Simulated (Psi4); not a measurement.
# NaI (SMILES [Na][I]) at PTPSS/def2-TZVP (density fitting, core potential, density fitting for correlation)

What is the vertical singlet–triplet gap of NaI at PTPSS/def2-TZVP (density fitting, core potential, density fitting for correlation)? 

The results are computed with Psi4 1.11.

4 further runs of the same task are left out: 1 that didn't finish, 3 set aside as unsound or not needed.

## Step 1: Starting point

NaI has 2 atoms, charge 0, and is taken as a singlet. SMILES: `[Na][I]`. The shape comes from GFN2-xTB, which is rough for such elements, and wasn't checked as a minimum.

Bond lengths: Na1–I2 2.803 Å.

## Step 2: A single-point energy at PTPSS/def2-TZVP (density fitting, core potential, density fitting for correlation)

input.dat

```
memory 1.6 GB

molecule geom {
  0 1
  Na     0.000000     0.000000     0.000000
  I      0.000000     0.000000     2.803120
  symmetry c1
}

set basis def2-TZVP
set num_frozen_docc 5

energy("ptpss")
```

Launch:

```bash
$ psi4 -i input.dat -o output.dat -n 1
```

output.dat:

```text
[...]
    !!!  WARNING: ECP capability is in beta. Please check occupations closely.  !!!
[...]
  Running in c1 symmetry.
[...]
  Nuclear repulsion =   51.914913715520569
[...]
  Multiplicity = 1
[...]
  Nalpha       = 18
  Nbeta        = 18
[...]
    Number of basis functions: 82
[...]
   @DF-RKS iter   1:  -459.24982521005580   -2.57844e+00   9.44481e-03 ADIIS/DIIS
[...]
   @DF-RKS iter   8:  -459.51467382550447   -3.53576e-08   3.92708e-07 DIIS
[...]
    Orbital Energies [Eh]
    ---------------------
    Doubly Occupied:
       1A    -39.342759     2A     -7.103816     3A     -5.054934
       4A     -5.053074     5A     -5.053074     6A     -2.505073
       7A     -1.961559     8A     -1.960781     9A     -1.960781
      10A     -1.958981    11A     -1.958948    12A     -1.342414
      13A     -1.342414    14A     -1.341307    15A     -0.674234
      16A     -0.263297    17A     -0.243248    18A     -0.243248
[...]
  @DF-RKS Final Energy:  -459.51467382550447
   => Energetics <=
    Nuclear Repulsion Energy =             51.9149137155205693
    One-Electron Energy =                -851.3544729880169371
    Two-Electron Energy =                 358.4732441650282908
    DFT Exchange-Correlation Energy =     -18.5483587180363969
    Empirical Dispersion Energy =           0.0000000000000000
    VV10 Nonlocal Energy =                  0.0000000000000000
    Total Energy =                       -459.5146738255044738
[...]
 Multipole Moments:
 ------------------------------------------------------------------------------------
     Multipole            Electronic (a.u.)      Nuclear  (a.u.)        Total (a.u.)
 ------------------------------------------------------------------------------------
 L = 1.  Multiply by 2.5417464519 to convert [e a0] to [Debye]
 Dipole X            :          0.0000000            0.0000000            0.0000000
 Dipole Y            :          0.0000000            0.0000000            0.0000000
 Dipole Z            :         25.2304905          -29.0206525           -3.7901620
 Magnitude           :                                                    3.7901620
[...]
```

Run time: 4.2 s. Hardware: 1 thread of Intel Xeon Platinum 8488C (Sapphire Rapids), shared host; peak memory 0.4 GiB.

## Step 3: The triplet at the same level

ina.xyz

```xyz
2
INa
Na     0.000000     0.000000     0.000000
I      0.000000     0.000000     2.803120
```

ina_ase.py

```python
import numpy as np
from ase.calculators.psi4 import Psi4
from ase.io import read

mol = read('ina.xyz')
calc = Psi4(atoms=mol, method='ptpss', basis='def2-TZVP', memory='1600MB', num_threads=1, charge=0, multiplicity=3, label='ina', reference='uks')
calc.psi4.set_options({'num_frozen_docc': 5})
mol.calc = calc

print(f'energy: {mol.get_potential_energy():.6f} eV')
```

Launch:

```bash
$ python ina_ase.py
```

ina.dat:

```text
[...]
    !!!  WARNING: ECP capability is in beta. Please check occupations closely.  !!!
[...]
  Running in c1 symmetry.
[...]
  Nuclear repulsion =   51.914913715520569
[...]
  Multiplicity = 3
[...]
  Nalpha       = 19
  Nbeta        = 17
[...]
    Number of basis functions: 82
[...]
   @DF-UKS iter   1:  -459.26392015432526   -2.59254e+00   7.36504e-03 ADIIS/DIIS
[...]
   @DF-UKS iter   8:  -459.39027039621766   -3.07846e-08   4.33285e-07 DIIS
[...]
   @S^2 Observed:                2.005110731E+00
[...]
    Orbital Energies [Eh]
    ---------------------
    Alpha Occupied:
       1A    -39.286164     2A     -7.259447     3A     -5.222733
       4A     -5.202513     5A     -5.201805     6A     -2.451151
       7A     -2.126685     8A     -2.121403     9A     -2.120684
      10A     -2.104376    11A     -2.104273    12A     -1.287880
      13A     -1.286351    14A     -1.286110    15A     -0.836958
      16A     -0.420970    17A     -0.386894    18A     -0.371846
      19A     -0.127093
    Alpha Virtual:
      20A      0.000865    21A      0.005039    22A      0.017544
      23A      0.054296    24A      0.132842    25A      0.144224
[...]
  @DF-UKS Final Energy:  -459.39027039621766
   => Energetics <=
    Nuclear Repulsion Energy =             51.9149137155205693
    One-Electron Energy =                -848.1651294503490135
    Two-Electron Energy =                 355.3555932823881562
    DFT Exchange-Correlation Energy =     -18.4956479437774099
    Empirical Dispersion Energy =           0.0000000000000000
    VV10 Nonlocal Energy =                  0.0000000000000000
    Total Energy =                       -459.3902703962176588
[...]
 Multipole Moments:
 ------------------------------------------------------------------------------------
     Multipole            Electronic (a.u.)      Nuclear  (a.u.)        Total (a.u.)
 ------------------------------------------------------------------------------------
 L = 1.  Multiply by 2.5417464519 to convert [e a0] to [Debye]
 Dipole X            :         -0.0000007            0.0000000           -0.0000007
 Dipole Y            :          0.0000001            0.0000000            0.0000001
 Dipole Z            :         30.4052684          -29.0206525            1.3846159
 Magnitude           :                                                    1.3846159
[...]
```

The script printed:

```text
energy: -12505.499783 eV
```

Wall time 5.7 s (1 thread of Intel Xeon Platinum 8488C (Sapphire Rapids), shared host); peak memory 0.42 GiB.

## Step 4: Outcome

Level: PTPSS/def2-TZVP (density fitting, core potential, density fitting for correlation), 5 core orbitals frozen.

| quantity | value |
| --- | --- |
| singlet: total energy | -459.70120 Eh |
| singlet: HOMO energy (SCF part's orbitals) | -6.62 eV |
| singlet: LUMO energy (SCF part's orbitals) | -1.26 eV |
| singlet: HOMO–LUMO gap (SCF part's orbitals) | 5.36 eV |
| triplet: total energy | -459.56864 Eh |
| triplet: HOMO energy (SCF part's orbitals) (highest over α and β) | -3.46 eV |
| triplet: ⟨S²⟩ | 2.005 |
| vertical energy of the triplet above the singlet | 3.607 eV |

At this shape the triplet lies 3.61 eV (83 kcal/mol) above the singlet.
